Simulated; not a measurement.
# Sm4P: what a guessed cell relaxes into, part 3 of 3

Aim: relax a trial structure of Sm4P and see where it ends.

DFT PBE, scalar-relativistic, plane waves, PAW; 4f electrons in the core of a trivalent norm-conserving potential.

## (4) Relaxation on the finer mesh

The end of the coarse run is made exact in the group found at a tolerance of 0.06 Å and reduced to its primitive cell.

Input file input.yaml:

```yaml
crystal:
  lattice:
    - [5.7897572219, 0.0, 0.0]
    - [-2.8948786109, 5.0140768359, 0.0]
    - [0.0, 0.0, 8.5323982771]
  atoms:
    - { symbol: Sm, position: [0.3333333333, 0.6666666667, 0.0] }
    - { symbol: Sm, position: [0.6666666667, 0.3333333333, 0.0] }
    - { symbol: Sm, position: [0.0, 0.0, 0.8038309461] }
    - { symbol: Sm, position: [0.0, 0.0, 0.1961690539] }
    - { symbol: P, position: [0.0, 0.0, 0.5] }
basis:
  ecutwfc: 690
kpoints:
  mp_grid: { grid: [6, 6, 6] }
hamiltonian:
  xc: pbe
  pseudopotentials:
    kind: paw
    paw: { Sm: "pseudopotentials/pbe/nc/lanthanide_3plus/Sm.nc.paw" }
scf:
  occupations: { method: gaussian, width: 0.1 }
output:
  forces: true
  stress: true
  eigenvalues: true
  write_density: true
  write_potential: true
  elf: true
  volumetric_format: npy
relax:
  adjacent_minimum: "off"
  f_tol: 0.01
  max_steps: 80
  cell: { stress_tol: 0.05 }
```

The run is started by

```sh
> dft run input.yaml --threads 1 --pin off --max-ram 2560MiB --backend cpu --events-out ev --progress --plain --runs-dir out
```

Standard output:

```text
Warning: RAYON_NUM_THREADS=1 ignored (pool sized by the plan → 1); use --threads N
Sm: read from a norm-conserving record beside PAW files; such a site has no one-centre terms, and under a hybrid no exact exchange with its core (scaled_semilocal), whatever hamiltonian.pseudopotentials.frozen_core_exchange says
Engine: dft, x86_64-unknown-linux-gnu
Pseudopotentials: kind: paw
Pseudopotential: Sm, nc, valence charge 11, recommended cutoff 680.284656 eV (normal), <dir>
Pseudopotential: P, paw, valence charge 5, recommended cutoff 420 eV (normal), P.paw
Functional definition: PBE
  parameter kappa = 0.804
  parameter beta = 0.06672455060314922
  exchange = pbe_x(kappa = kappa, mu = beta*pi^2/3)
  correlation = pbe_c(beta = beta)
Crystal: 5 atoms, lattice volume = 247.698 Å³
Basis set: ecut = 690 eV, 10201 PW (Γ), exchange–correlation on 100×100×150 points (8 copies of the dense FFT grid, shifted against one another)
Bands: 30, of which v1, the nominal top of the filled ones, is band 25 counted from 1 (24 counted from 0)
Symmetry: 24 space group operations
Space group: P6/mmm (ITA 191), of the structure as read, at distance tolerance 6.3e-5 Å
k-points: 28 of 216
Non-local potential: Sm, projectors of the file, l = 0: 2, l = 1: 2, l = 2: 2, l = 3: 1
Non-local potential: P, projectors of the file, l = 0: 2, l = 1: 2, l = 2: 2
PAW form: soft (Blöchl's): semilocal exchange-correlation on the pseudo side does not see the compensation charge
PAW one-centre angular grid: P, 110 points (default); XC on 64 Gauss nodes
Initial density: superposition of atomic densities (chi_scale 0.1, normalization cell, long waves kept (reshape's long-wave potential 0.23 eV rms))
Initial wavefunctions: pseudopotential atomic-orbital guess
Functional: x = pbe(κ = 0.804, μ = 0.2195149727645171), c = pbe(β = 0.06672455060314922)
SCF iter   1: F=—  HF=-5117.482751 eV  |F-HF|=—  |Δ(HF+E_count)|=         —  Δρ=4.66e-2  dr2=4.42e1  ethr=3.10e-3  ⟨swp⟩=7.9  Hψ=4021  notcnv=0
preconditioner: auto → LDOS  [metal: Δε(μ)=0.008 eV  Ē_g=2.633 eV  σ=0.100 eV  W_gap=0.05  n_scr=34 (ndim 8)  ℏωp=9.7 eV  f_vac=0.104  D(μ)=8.85/eV (n_scr^D=72)  β→1.0]
SCF iter   2: F=—  HF=-5114.088316 eV  |F-HF|=—  |Δ(HF+E_count)|=    3.39e0  Δρ=2.56e-2  dr2=5.04e0  ethr=3.10e-3  ⟨swp⟩=5.0  Hψ=2509  notcnv=0
SCF iter   3: F=—  HF=-5113.950871 eV  |F-HF|=—  |Δ(HF+E_count)|=   1.37e-1  Δρ=2.17e-2  dr2=6.49e0  ethr=3.10e-3  ⟨swp⟩=4.4  Hψ=1774  notcnv=0  defer=7
SCF iter   4: F=—  HF=-5113.534179 eV  |F-HF|=—  |Δ(HF+E_count)|=   4.17e-1  Δρ=3.71e-3  dr2=1.17e-1  ethr=3.10e-3  ⟨swp⟩=2.8  Hψ=1351  notcnv=0  defer=6
SCF iter   5: F=—  HF=-5113.534076 eV  |F-HF|=—  |Δ(HF+E_count)|=   1.03e-4  Δρ=1.14e-3  dr2=7.30e-3  ethr=2.40e-4  ⟨swp⟩=2.4  Hψ=1597  notcnv=0  defer=4
SCF iter   6: F=—  HF=-5113.535878 eV  |F-HF|=—  |Δ(HF+E_count)|=   1.80e-3  Δρ=6.01e-4  dr2=7.38e-3  ethr=1.49e-5  ⟨swp⟩=2.2  Hψ=1334  notcnv=0  defer=4
SCF iter   7: F=—  HF=-5113.535383 eV  |F-HF|=—  |Δ(HF+E_count)|=   4.95e-4  Δρ=2.94e-4  dr2=1.96e-3  ethr=1.49e-5  ⟨swp⟩=1.0  Hψ=836  notcnv=0  defer=4
SCF iter   8: F=—  HF=-5113.535243 eV  |F-HF|=—  |Δ(HF+E_count)|=   1.40e-4  Δρ=9.57e-5  dr2=1.83e-4  ethr=4.00e-6  ⟨swp⟩=1.9  Hψ=983  notcnv=0  defer=4
SCF iter   9: F=—  HF=-5113.535244 eV  |F-HF|=—  |Δ(HF+E_count)|=   1.04e-6  Δρ=1.67e-5  dr2=2.36e-6  ethr=3.72e-7  ⟨swp⟩=2.4  Hψ=1291  notcnv=0  defer=4
SCF iter  10: F=—  HF=-5113.535075 eV  |F-HF|=—  |Δ(HF+E_count)|=   1.69e-4  Δρ=3.69e-6  dr2=9.40e-8  ethr=2.04e-10  ⟨swp⟩=15.0  Hψ=9759  notcnv=0
SCF iter  11: F=-5113.535075 eV  HF=-5113.535075 eV  |F-HF|=1.97e-10  |Δ(HF+E_count)|=  3.10e-10  Δρ=6.64e-7  dr2=1.62e-9  ethr=1.92e-10  ⟨swp⟩=9.1  Hψ=6572  notcnv=0
SCF 1 converged in 11 iterations: F = -5113.535075 eV  dr2 = 1.62e-9
relax step   1: F+E_penalty+E_count = -5113.53507526 eV  Δ(F+E_penalty+E_count) = +0.000e0 eV  max|allowed force component| = 6.012e-2 eV/Å  Δτ_max = 0.0000 Å  P = -0.014 GPa  Ω = 247.698 Å³  (11 SCF iters, dr2 threshold 1.00e-7 eV, accepted)
Crystal: 5 atoms, lattice volume = 247.311 Å³
Basis set: ecut = 690 eV, 10189 PW (Γ), exchange–correlation on 100×100×150 points (8 copies of the dense FFT grid, shifted against one another)
Initial density: handed on by an earlier stage of this run
Initial wavefunctions: those handed on with the density
iter 1 solved again at ethr=6.92e-5 eV; its pass at ethr=3.10e-3 eV (dr2=3.39e-2 eV) is discarded
SCF iter   1: F=—  HF=-5113.542201 eV  |F-HF|=—  |Δ(HF+E_count)|=         —  Δρ=1.81e-3  dr2=3.54e-2  ethr=6.92e-5  ⟨swp⟩=2.1  Hψ=5330  notcnv=0
preconditioner: auto → LDOS  [metal: Δε(μ)=0.018 eV  Ē_g=2.620 eV  σ=0.100 eV  W_gap=0.10  n_scr=34 (ndim 8)  ℏωp=9.7 eV  f_vac=0.153  D(μ)=7.40/eV (n_scr^D=54)  β→1.0]
SCF iter   2: F=—  HF=-5113.538434 eV  |F-HF|=—  |Δ(HF+E_count)|=   3.77e-3  Δρ=9.59e-4  dr2=1.04e-2  ethr=6.92e-5  ⟨swp⟩=2.0  Hψ=1166  notcnv=0
SCF iter   3: F=—  HF=-5113.538005 eV  |F-HF|=—  |Δ(HF+E_count)|=   4.30e-4  Δρ=2.81e-4  dr2=8.40e-4  ethr=2.13e-5  ⟨swp⟩=2.0  Hψ=1100  notcnv=0
SCF iter   4: F=—  HF=-5113.537953 eV  |F-HF|=—  |Δ(HF+E_count)|=   5.15e-5  Δρ=6.94e-5  dr2=3.83e-5  ethr=1.71e-6  ⟨swp⟩=2.0  Hψ=1223  notcnv=0
SCF iter   5: F=—  HF=-5113.537791 eV  |F-HF|=—  |Δ(HF+E_count)|=   1.62e-4  Δρ=1.02e-5  dr2=4.40e-7  ethr=7.82e-8  ⟨swp⟩=2.4  Hψ=1406  notcnv=0
SCF iter   6: F=-5113.537791 eV  HF=-5113.537791 eV  |F-HF|=2.59e-8  |Δ(HF+E_count)|=   1.57e-7  Δρ=2.27e-6  dr2=5.05e-8  ethr=4.61e-10  ⟨swp⟩=17.0  Hψ=9096  notcnv=0
SCF 2 converged in 6 iterations: F = -5113.537791 eV  dr2 = 5.05e-8
relax step   2: F+E_penalty+E_count = -5113.53779097 eV  Δ(F+E_penalty+E_count) = -2.716e-3 eV  max|allowed force component| = 8.289e-2 eV/Å  Δτ_max = 0.0249 Å  P = +0.035 GPa  Ω = 247.311 Å³  energy of the carried Pulay correction = +3.690e-6 eV  (6 SCF iters, dr2 threshold 2.26e-7 eV, accepted)
Crystal: 5 atoms, lattice volume = 247.899 Å³
iter 1 solved again at ethr=1.27e-5 eV; its pass at ethr=3.10e-3 eV (dr2=6.21e-3 eV) is discarded
SCF iter   1: F=—  HF=-5113.539326 eV  |F-HF|=—  |Δ(HF+E_count)|=         —  Δρ=6.26e-4  dr2=6.33e-3  ethr=1.27e-5  ⟨swp⟩=1.0  Hψ=3990  notcnv=0
preconditioner: auto → LDOS  [metal: Δε(μ)=0.005 eV  Ē_g=2.634 eV  σ=0.100 eV  W_gap=0.03  n_scr=34 (ndim 8)  ℏωp=9.7 eV  f_vac=0.154  D(μ)=7.44/eV (n_scr^D=54)  β→1.0]
SCF iter   2: F=—  HF=-5113.538924 eV  |F-HF|=—  |Δ(HF+E_count)|=   4.01e-4  Δρ=5.13e-4  dr2=2.88e-3  ethr=1.27e-5  ⟨swp⟩=2.0  Hψ=1220  notcnv=0
SCF iter   3: F=—  HF=-5113.538735 eV  |F-HF|=—  |Δ(HF+E_count)|=   1.89e-4  Δρ=8.27e-5  dr2=1.05e-4  ethr=5.87e-6  ⟨swp⟩=2.0  Hψ=1129  notcnv=0
SCF iter   4: F=—  HF=-5113.538564 eV  |F-HF|=—  |Δ(HF+E_count)|=   1.71e-4  Δρ=1.88e-5  dr2=3.29e-6  ethr=2.14e-7  ⟨swp⟩=2.1  Hψ=1179  notcnv=0
SCF iter   5: F=-5113.538564 eV  HF=-5113.538564 eV  |F-HF|=1.72e-7  |Δ(HF+E_count)|=   9.35e-7  Δρ=7.14e-6  dr2=3.02e-7  ethr=8.76e-10  ⟨swp⟩=16.9  Hψ=9236  notcnv=0
SCF 3 converged in 5 iterations: F = -5113.538564 eV  dr2 = 3.02e-7
relax step   3: F+E_penalty+E_count = -5113.53856433 eV  Δ(F+E_penalty+E_count) = -7.734e-4 eV  max|allowed force component| = 2.142e-2 eV/Å  Δτ_max = 0.0051 Å  P = +0.023 GPa  Ω = 247.899 Å³  energy of the carried Pulay correction = -1.920e-6 eV  (5 SCF iters, dr2 threshold 4.29e-7 eV, accepted)
Crystal: 5 atoms, lattice volume = 248.439 Å³
Basis set: ecut = 690 eV, 10225 PW (Γ), exchange–correlation on 100×100×150 points (8 copies of the dense FFT grid, shifted against one another)
iter 1 solved again at ethr=4.04e-6 eV; its pass at ethr=3.10e-3 eV (dr2=1.98e-3 eV) is discarded
SCF iter   1: F=—  HF=-5113.539078 eV  |F-HF|=—  |Δ(HF+E_count)|=         —  Δρ=3.32e-4  dr2=2.02e-3  ethr=4.04e-6  ⟨swp⟩=2.4  Hψ=4842  notcnv=0
preconditioner: auto → LDOS  [metal: Δε(μ)=0.001 eV  Ē_g=2.630 eV  σ=0.100 eV  W_gap=0.01  n_scr=34 (ndim 8)  ℏωp=9.7 eV  f_vac=0.154  D(μ)=7.45/eV (n_scr^D=54)  β→1.0]
SCF iter   2: F=—  HF=-5113.538953 eV  |F-HF|=—  |Δ(HF+E_count)|=   1.25e-4  Δρ=2.71e-4  dr2=7.54e-4  ethr=4.04e-6  ⟨swp⟩=2.0  Hψ=1072  notcnv=0
SCF iter   3: F=—  HF=-5113.538892 eV  |F-HF|=—  |Δ(HF+E_count)|=   6.04e-5  Δρ=4.76e-5  dr2=3.45e-5  ethr=1.54e-6  ⟨swp⟩=2.0  Hψ=1204  notcnv=0
SCF iter   4: F=—  HF=-5113.538892 eV  |F-HF|=—  |Δ(HF+E_count)|=   3.68e-7  Δρ=1.07e-5  dr2=6.32e-7  ethr=7.03e-8  ⟨swp⟩=2.1  Hψ=1267  notcnv=0
SCF iter   5: F=—  HF=-5113.538726 eV  |F-HF|=—  |Δ(HF+E_count)|=   1.66e-4  Δρ=5.22e-6  dr2=1.95e-7  ethr=1.29e-9  ⟨swp⟩=2.9  Hψ=1488  notcnv=0
SCF iter   6: F=-5113.538726 eV  HF=-5113.538726 eV  |F-HF|=1.68e-8  |Δ(HF+E_count)|=  3.96e-10  Δρ=1.84e-6  dr2=2.41e-8  ethr=5.85e-11  ⟨swp⟩=11.5  Hψ=8208  notcnv=0
SCF 4 converged in 6 iterations: F = -5113.538726 eV  dr2 = 2.41e-8
relax step   4: F+E_penalty+E_count = -5113.53872582 eV  Δ(F+E_penalty+E_count) = -1.615e-4 eV  max|allowed force component| = 3.656e-3 eV/Å  Δτ_max = 0.0006 Å  P = +0.008 GPa  Ω = 248.439 Å³  energy of the carried Pulay correction = -7.060e-6 eV  (6 SCF iters, dr2 threshold 2.87e-8 eV, accepted)
Initial wavefunctions: pseudopotential atomic-orbital guess (no wavefunctions were taken with the density)
iter 1 solved again at ethr=2.21e-6 eV; its pass at ethr=3.10e-3 eV (dr2=1.08e-3 eV) is discarded
SCF iter   1: F=—  HF=-5113.538909 eV  |F-HF|=—  |Δ(HF+E_count)|=         —  Δρ=5.43e-6  dr2=3.97e-8  ethr=2.21e-6  ⟨swp⟩=4.1  Hψ=6855  notcnv=0
eigensolver tolerance schedule: the retry pair's looser diagonalisation over-reported the residual by 27261.58 of it (diagonalisation noise at an unbounded share of the residual, at the tolerance the schedule requests for it); recorded, not acted on — ethr = c·dr2/N_el stays at c = 1.0e-1
preconditioner: auto → LDOS  [metal: Δε(μ)=0.014 eV  Ē_g=2.627 eV  σ=0.100 eV  W_gap=0.08  n_scr=34 (ndim 8)  ℏωp=9.7 eV  f_vac=0.154  D(μ)=7.47/eV (n_scr^D=54)  β→1.0]
SCF iter   2: F=—  HF=-5113.538739 eV  |F-HF|=—  |Δ(HF+E_count)|=   1.70e-4  Δρ=3.62e-6  dr2=5.58e-8  ethr=8.11e-11  ⟨swp⟩=5.1  Hψ=3288  notcnv=0
SCF iter   3: F=—  HF=-5113.538739 eV  |F-HF|=—  |Δ(HF+E_count)|=   6.90e-9  Δρ=1.78e-6  dr2=5.70e-9  ethr=8.11e-11  ⟨swp⟩=1.9  Hψ=980  notcnv=0
SCF iter   4: F=—  HF=-5113.538739 eV  |F-HF|=—  |Δ(HF+E_count)|=   1.28e-9  Δρ=4.86e-7  dr2=2.23e-9  ethr=1.16e-11  ⟨swp⟩=2.1  Hψ=1546  notcnv=0
SCF iter   5: F=—  HF=-5113.538739 eV  |F-HF|=—  |Δ(HF+E_count)|=  1.60e-10  Δρ=1.34e-7  dr2=6.04e-11  ethr=4.55e-12  ⟨swp⟩=2.0  Hψ=1131  notcnv=0
SCF iter   6: F=-5113.538739 eV  HF=-5113.538739 eV  |F-HF|=1.82e-12  |Δ(HF+E_count)|=  5.46e-12  Δρ=6.27e-8  dr2=5.57e-12  ethr=1.00e-12  ⟨swp⟩=10.6  Hψ=5648  notcnv=0
SCF 5 converged in 6 iterations: F = -5113.538739 eV  dr2 = 5.57e-12
relax step   5: F+E_penalty+E_count = -5113.53873947 eV  Δ(F+E_penalty+E_count) = -1.365e-5 eV  max|allowed force component| = 3.548e-3 eV/Å  Δτ_max = 0.0000 Å  P = +0.009 GPa  Ω = 248.439 Å³  stress off target by 9.55e-3 GPa  SCF on the basis re-selected at this cell (its energy is not comparable with the rows above)  (6 SCF iters)
basis re-selected at this cell: Δ(F+E_penalty+E_count) = -1.365e-5 eV, ΔP = +0.000 GPa vs the last step (what re-selecting the basis moved, of the pressure what is left beyond the Pulay correction that the steps carried, after the strain that the cell walked since its last selection, with what the two solves' SCF thresholds leave and, on support functions, any second-order correction that the steps lacked; it is no measure of the basis error at this ecutwfc). This SCF's stress stands 9.55e-3 GPa from its target on what of the cell is left free (relax.cell.stress_tol is 5.00e-2 GPa) and its largest allowed force component is 3.55e-3 eV/Å (relax.f_tol is 1.00e-2 eV/Å): within both
SCF converged after 6 iterations
Free energy (F): -5113.538739 eV
Harris-Foulkes:  -5113.538739 eV  (|F-HF|=1.82e-12)
Internal energy: -5113.501414 eV  (E = F + TS)
E sigma→0 (E₀):  -5113.520077 eV
Entropy (-TS):   -0.037326 eV (-7.465 meV/atom)
Fermi energy:    4.570774 eV
--- Per-component energies (eV) ---
  E_band       = -629.408870
  E_kinetic    = 1103.986786
  E_local      = -3791.389355  (includes V_loc(G=0)·N_el)
  E_nonlocal   = 166.157638
  E_hartree    = 1350.096126
  E_xc         = -1142.661806
  E_vxc        = -800.719769  (∫ρ·V_xc dr)
  E_paw        = -569.457347  (= ΣΔE_a)
  E_vpaw       = -7.636408  (= ΣTr[D̂ρ^β])
  E_aug_tail   = 0.000000  (compensation charges beyond the density's cutoff)
  E_ewald      = -2230.233457
  E_smearing   = -0.037326  (= −TS)
  E_closure    = 0.000000  (closes the sum)
  Σ components = -5113.538739   (vs F -5113.538739, Δ=0.00e0)
--- Forces (eV/Å), atoms counted from 1 ---
  atom   1  Sm     0.00000000     0.00000000     0.00000000
  atom   2  Sm    -0.00000000    -0.00000000     0.00000000
  atom   3  Sm    -0.00000000    -0.00000000     0.00354815
  atom   4  Sm     0.00000000     0.00000000    -0.00354815
  atom   5  P      0.00000000     0.00000000     0.00000000
  max |Σ_I F_I| component: 1.85e-17 eV/Å
--- Stress (GPa, compression-positive) ---
        0.008077      -0.000000      -0.000000
        0.000000       0.008077      -0.000000
       -0.000000      -0.000000       0.009554
  P = ⅓ Tr σ = 0.0086 GPa (0.086 kbar)
--- Band table (eV; the first three rows and the last of 28) ---
  k-point 0: bands = ["-36.7865", "-36.6731", "-36.4122", "-36.3655", "-16.3777", "-16.3777", "-16.3511", "-16.1892", "-16.0548", "-16.0431", "-16.0431", "-15.8357", "-15.8357", "-15.6563", "-15.6563", "-15.4817", "-3.6649", "1.4789", "3.4414", "3.5971", "3.5971", "4.2703", "4.2703", "4.4320", "4.5303", "4.7781", "4.7781", "5.3756", "5.3756", "6.7582"]
  k-point 1: bands = ["-36.7865", "-36.6731", "-36.4122", "-36.3656", "-16.3777", "-16.3777", "-16.3512", "-16.1892", "-16.0480", "-16.0430", "-16.0430", "-15.8359", "-15.8359", "-15.6563", "-15.6563", "-15.4899", "-3.6364", "1.4116", "3.3106", "3.6548", "3.6548", "4.2657", "4.2657", "4.4434", "4.5722", "4.6708", "4.6708", "5.3838", "5.3838", "6.7632"]
  k-point 2: bands = ["-36.7865", "-36.6731", "-36.4120", "-36.3658", "-16.3777", "-16.3777", "-16.3512", "-16.1892", "-16.0427", "-16.0427", "-16.0338", "-15.8363", "-15.8363", "-15.6561", "-15.6561", "-15.5069", "-3.5774", "1.2667", "3.1477", "3.8177", "3.8177", "4.2565", "4.2565", "4.3086", "4.4159", "4.4159", "4.7481", "5.4001", "5.4001", "6.7736"]
  k-point 27: bands = ["-36.7289", "-36.7289", "-36.4146", "-36.3658", "-16.5070", "-16.2955", "-16.2955", "-16.1908", "-16.1908", "-15.9699", "-15.8098", "-15.8098", "-15.8045", "-15.8045", "-15.7090", "-15.5200", "-3.5215", "2.2736", "3.3688", "3.3688", "3.8006", "3.8594", "3.8594", "3.9635", "4.7810", "4.7810", "5.4158", "5.4158", "5.7773", "5.8462"]
--- Relaxed structure (4 steps of the walk, 4 accepted, 1 SCFs on fresh bases) ---
  F+E_penalty+E_count = -5113.53873947 eV   max|allowed force component| = 3.548e-3 eV/Å   (the final SCF, on the basis selected at the relaxed cell)
  cell:  # Å, volume = 248.4395 Å³
    - [5.824586124592436, -2.9040958094232226e-11, 0.0]
    - [-2.9122930622710674, 5.044239550441922, 0.0]
    - [0.0, 0.0, 8.455900448130214]
  atoms:
    - { symbol: Sm, position: [0.3333333333333333, 0.6666666666666669, 1.6264814835309413e-19] }
    - { symbol: Sm, position: [0.6666666666666667, 0.3333333333333334, 1.6264814835309413e-19] }
    - { symbol: Sm, position: [1.8164176671529782e-35, 3.4249326245828477e-35, 0.8060899268277281] }
    - { symbol: Sm, position: [-1.4726057078334587e-35, 1.0402832737339365e-36, 0.19391007317227194] }
    - { symbol: P, position: [-3.6506085792450127e-35, -8.562331561641151e-36, 0.5] }
```

Run time: 3.2 min. Hardware: 1 thread of Intel Xeon at 2.70GHz, shared host; peak memory 0.77 GiB.

Relaxation path:

| step | E - E(step 1) (eV/cell) | largest force component (eV/Å) | pressure (GPa) | volume (Å³) |
| --- | --- | --- | --- | --- |
| 1 | 0.0000 | 0.0601 | -0.01 | 247.70 |
| 2 | -0.0027 | 0.0829 | 0.04 | 247.31 |
| 3 | -0.0035 | 0.0214 | 0.02 | 247.90 |
| 4 | -0.0037 | 0.0037 | 0.01 | 248.44 |
| 5 | -0.0037 | 0.0035 | 0.01 | 248.44 |

Step 1 is the start. Step 5 repeats the geometry before it on a plane-wave basis chosen anew for that cell, so its energy need not be comparable with the rows above.

|  | before | after | change |
| --- | --- | --- | --- |
| a (Å) | 5.790 | 5.825 | +0.6 % |
| b (Å) | 5.790 | 5.825 | +0.6 % |
| c (Å) | 8.532 | 8.456 | -0.9 % |
| volume (Å³/atom) | 49.54 | 49.69 | +0.3 % |
| shortest distance (Å) | 2.592 | 2.588 | -0.2 % |
| space group (0.01 Å) | P6/mmm | P6/mmm | same |

Forces and stress were held to the start's 24 operations: a distortion of lower symmetry was not tested.

Density in a lattice plane of the grid's cell (edges 5.82 and 8.46 Å, at 0.000 of the third edge), which holds Sm and P.

Ten even steps from '0' (0.00 e/Å³) to '9' (2.28 e/Å³):
```
1100000000000001
7520000000000025
6961000000000169
1782000000000287
8951000000000159
4310000000000013
2110000000000011
3210000000000012
2221000000000122
0121000000000121
2221000000000122
3210000000000012
2110000000000011
4310000000000013
8951000000000159
1782000000000287
6961000000000169
7520000000000025
1100000000000001
0000000000000000
```
Columns run along the first of these edges and rows up along the second, over one cell in 16 and 20 even steps from the bottom left corner. Atoms in the plane (fractional): Sm at (0.00, 0.81), Sm at (1.00, 0.19), P at (1.00, 0.50).

ELF in the same plane.

Ten even steps from '0' (0.01) to '9' (0.87):
```
3212564212465212
9951355333553159
4894146545641498
0595125555521595
7994012333210499
7631001111100136
4443210000012344
9998631000136899
3699751000157996
0089752000257980
3699751000157996
9998631000136899
4443210000012344
7631001111100136
7994012333210499
0595125555521595
4894146545641498
9951355333553159
3212564212465212
0014653111356410
```
Columns run along the first of these edges and rows up along the second, over one cell in 16 and 20 even steps from the bottom left corner. Atoms in the plane (fractional): Sm at (0.00, 0.81), Sm at (1.00, 0.19), P at (1.00, 0.50).

Both are smooth fields of the valence electrons: close to the nuclei they are not physical.

Maxima of ELF outside the ion cores: 0.87 in the shell around P, 0.9 Å from P; 0.58 between the atoms, 2.2 Å from Sm.

## (5) Results

What follows sums up all 3 parts. Changes of volume or cell count from the first structure of part 1.

| quantity | value |
| --- | --- |
| symmetry at the end (tolerance 0.05 Å) | space group P6/mmm (No. 191) |
| conventional cell | a = 5.825 Å, b = 5.825 Å, c = 8.456 Å, α = 90.00°, β = 90.00°, γ = 120.00° |
| volume | 49.69 Å³/atom |
| energy over the elements, black P | +0.61 eV/atom |
| gap on the mesh | none (metal) |

In words: The space group P6/mmm (No. 191) is kept, and the volume per atom grows by 95.3 % from the first guess. The formation energy is positive, so the separate elements lie lower. No finished test with a distortion of lower symmetry is shown, so the end may be a saddle point. The runs treat Sm without spin-orbit coupling. The lanthanide's 4f electrons sit in the core of its potential, so it is trivalent by construction and shows no f bands or moments.

